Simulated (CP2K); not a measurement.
# C2H4SSi (SMILES C=C1[SiH2]S1): AM1

Aim: the energy difference between two shapes of C2H4SSi at AM1, from 2 runs. 

Program for the calculation: CP2K 2026.2.

1 further run of the same task is left out (set aside as unsound or not needed).

**1. Starting point**

C2H4SSi: 8 atoms, total charge 0, spin state singlet. As SMILES, `C=C1[SiH2]S1`. The shape is that of a GFN2-xTB optimisation.

Bond lengths: C1–C2 1.316 Å, C2–Si3 1.842 Å, C2–S4 1.791 Å, Si3–S4 2.168 Å, C1–H5 1.078 Å, C1–H6 1.078 Å, Si3–H7 1.448 Å, Si3–H8 1.448 Å. Some angles: C1–C2–Si3 153.9°, C1–C2–S4 132.8°, Si3–C2–S4 73.3°, C2–Si3–S4 52.3°, C2–S4–Si3 54.5°, C2–C1–H5 122.1°, C2–C1–H6 120.9°, C2–Si3–H7 119.2°, C2–Si3–H8 119.1°, S4–Si3–H7 114.2°.

**2. The energy at AM1**

Input file molecule.inp:

```
&GLOBAL
   PROJECT_NAME molecule
   RUN_TYPE ENERGY
   PRINT_LEVEL MEDIUM
&END GLOBAL

&FORCE_EVAL
   METHOD QUICKSTEP
   &DFT
      &QS
         METHOD AM1
         EPS_DEFAULT 1.0E-10
         &SE
            &COULOMB
               CUTOFF [angstrom] 50
               RC_RANGE [angstrom] 0
            &END COULOMB
            &EXCHANGE
               CUTOFF [angstrom] 50
               RC_RANGE [angstrom] 0
            &END EXCHANGE
         &END SE
      &END QS
      &POISSON
         PERIODIC NONE
         POISSON_SOLVER ANALYTIC
      &END POISSON
      &SCF
         SCF_GUESS ATOMIC
         EPS_SCF 1.0E-07
         MAX_SCF 50
         &OT
            MINIMIZER DIIS
            PRECONDITIONER FULL_SINGLE_INVERSE
         &END OT
         &OUTER_SCF
            EPS_SCF 1.0E-07
            MAX_SCF 8
         &END OUTER_SCF
      &END SCF
      &PRINT
         &MOMENTS
            PERIODIC F
            REFERENCE COM
            MAX_MOMENT 1
         &END MOMENTS
         &MO_CUBES
            NLUMO 3
            NHOMO -1
            WRITE_CUBE F
         &END MO_CUBES
         &HIRSHFELD OFF
         &END HIRSHFELD
      &END PRINT
   &END DFT
   &SUBSYS
      &CELL
         ABC 11.2 12.2 10.8
         PERIODIC NONE
      &END CELL
      &COORD
         SCALED T
         C    0.39581071   0.62371025   0.48955231
         C    0.44103393   0.52419549   0.48842269
         Si   0.51338482   0.40429631   0.55996991
         S    0.45707857   0.42330287   0.36909583
         H    0.35834464   0.66092582   0.40775694
         H    0.39490179   0.67175533   0.57330231
         H    0.64165536   0.40464795   0.57705880
         H    0.44142679   0.32824467   0.63090417
      &END COORD
   &END SUBSYS
&END FORCE_EVAL
```

The run is started by

```bash
$ OMP_NUM_THREADS=1 cp2k.psmp molecule.inp > molecule.out
```

Output:

```text
CP2K| version string:                                       CP2K version 2026.2
[...]
 GLOBAL| Method name                                                        CP2K
[...]
 GLOBAL| Run type                                                         ENERGY
[...]
                             - Atoms:                                          8
[...]
                             - Spherical basis functions:                     20
[...]
 Number of electrons:                                                         22
[...]
     1 OT DIIS     0.80E-01    0.0     0.32956711       -18.0942922271 -1.81E+01
[...]
    14 OT DIIS     0.80E-01    0.0     0.00000007       -21.5830513461 -5.33E-13
  *** SCF run converged in    14 steps ***
  Core-core repulsion energy [eV]:                           1138.95469836596385
  Core Hamiltonian energy [eV]:                              -908.37682785985930
  Two-electron integral energy [eV]:                        -1635.76513096271992
  Electronic energy [eV]:                                   -1726.25939334121927
  Total energy [eV]:                                         -587.30469497525530
  Atomic reference energy [eV]:                               589.38925007243870
  Heat of formation [kcal/mol]:                                48.07098633548352
[...]
 SE_DIPOLE| Moment [Debye]         -0.48346536      -0.47944927      -2.64539579
 SE_DIPOLE| Derivative [a.u.]       0.00000000       0.00000000       0.00000000
 *** WARNING in qs_scf_post_se.F:140 :: Printing of MO cube files not ***
 *** implemented for Semi-Empirical method.                           ***
 ENERGY| Total FORCE_EVAL ( QS ) energy [hartree]            -21.583051346128080
[...]
```

It took 0.54 s on 1 thread of Arm Neoverse V2, shared host.

**3. The distorted shape**

Input file job.inp:

```
&GLOBAL
  PROJECT_NAME job
  RUN_TYPE ENERGY
  PRINT_LEVEL MEDIUM
&END GLOBAL

&FORCE_EVAL
  METHOD QUICKSTEP
  &DFT
    # Quickstep
    &QS
      METHOD AM1
      EPS_DEFAULT 1.0E-10
      &SE
        &COULOMB
          CUTOFF [angstrom] 50
          RC_RANGE [angstrom] 0
        &END COULOMB
        &EXCHANGE
          CUTOFF [angstrom] 50
          RC_RANGE [angstrom] 0
        &END EXCHANGE
      &END SE
    &END QS
    &POISSON
      PERIODIC NONE
      POISSON_SOLVER ANALYTIC
    &END POISSON
    &SCF
      SCF_GUESS ATOMIC
      EPS_SCF 1.0E-07
      MAX_SCF 50
      &OT
        MINIMIZER DIIS
        PRECONDITIONER FULL_SINGLE_INVERSE
      &END OT
      &OUTER_SCF
        EPS_SCF 1.0E-07
        MAX_SCF 8
      &END OUTER_SCF
    &END SCF
    # extra output
    &PRINT
      &MOMENTS
        PERIODIC F
        REFERENCE COM
        MAX_MOMENT 1
      &END MOMENTS
      &MO_CUBES
        NLUMO 3
        NHOMO -1
        WRITE_CUBE F
      &END MO_CUBES
      &HIRSHFELD OFF
      &END HIRSHFELD
    &END PRINT
  &END DFT
  # structure
  &SUBSYS
    &CELL
      ABC 11.1 12.1 10.7
      PERIODIC NONE
    &END CELL
    &COORD
      SCALED T
      C    0.39264599   0.62372690   0.49714346
      C    0.43681995   0.52782483   0.51456533
      Si   0.51519608   0.40656178   0.57014748
      S    0.45268230   0.42189128   0.37265766
      H    0.36138491   0.66341558   0.40660654
      H    0.40027662   0.67110483   0.58191813
      H    0.63861509   0.41573864   0.58436598
      H    0.43833113   0.32889517   0.62734234
    &END COORD
  &END SUBSYS
&END FORCE_EVAL
```

The run is started by

```bash
$ OMP_NUM_THREADS=1 cp2k.psmp job.inp > job.out
```

Output:

```text
CP2K| version string:                                       CP2K version 2026.2
[...]
 GLOBAL| Method name                                                        CP2K
[...]
 GLOBAL| Run type                                                         ENERGY
[...]
                             - Atoms:                                          8
[...]
                             - Spherical basis functions:                     20
[...]
 Number of electrons:                                                         22
[...]
     1 OT DIIS     0.80E-01    0.0     0.32977046       -18.1441865255 -1.81E+01
[...]
    13 OT DIIS     0.80E-01    0.0     0.00000008       -21.5575063244 -5.19E-13
  *** SCF run converged in    13 steps ***
  Core-core repulsion energy [eV]:                           1132.37994833610060
  Core Hamiltonian energy [eV]:                              -910.10441341290698
  Two-electron integral energy [eV]:                        -1617.77022901240161
  Electronic energy [eV]:                                   -1718.98952791910801
  Total energy [eV]:                                         -586.60957958300730
  Atomic reference energy [eV]:                               589.38925007243870
  Heat of formation [kcal/mol]:                                64.10072935714113
[...]
 SE_DIPOLE| Moment [Debye]         -0.85773884      -1.02780789      -3.47169397
 SE_DIPOLE| Derivative [a.u.]       0.00000000       0.00000000       0.00000000
 *** WARNING in qs_scf_post_se.F:140 :: Printing of MO cube files not ***
 *** implemented for Semi-Empirical method.                           ***
 ENERGY| Total FORCE_EVAL ( QS ) energy [hartree]            -21.557506324385994
[...]
```

Wall time 0.56 s (1 thread of Arm Neoverse V2, shared host).

**4. Outcome**

Level: AM1.

```
                              quantity          value
             first shape: total energy   -21.58305 Eh
            first shape: dipole moment         2.73 D
        first shape: heat of formation  48.1 kcal/mol
         distorted shape: total energy   -21.55751 Eh
        distorted shape: dipole moment         3.72 D
    distorted shape: heat of formation  64.1 kcal/mol
energy change with the atoms displaced       0.695 eV
```

In words: With the atoms displaced the energy rises by 0.70 eV (16.0 kcal/mol). The first shape isn't relaxed at this level, so the change isn't measured from a minimum.
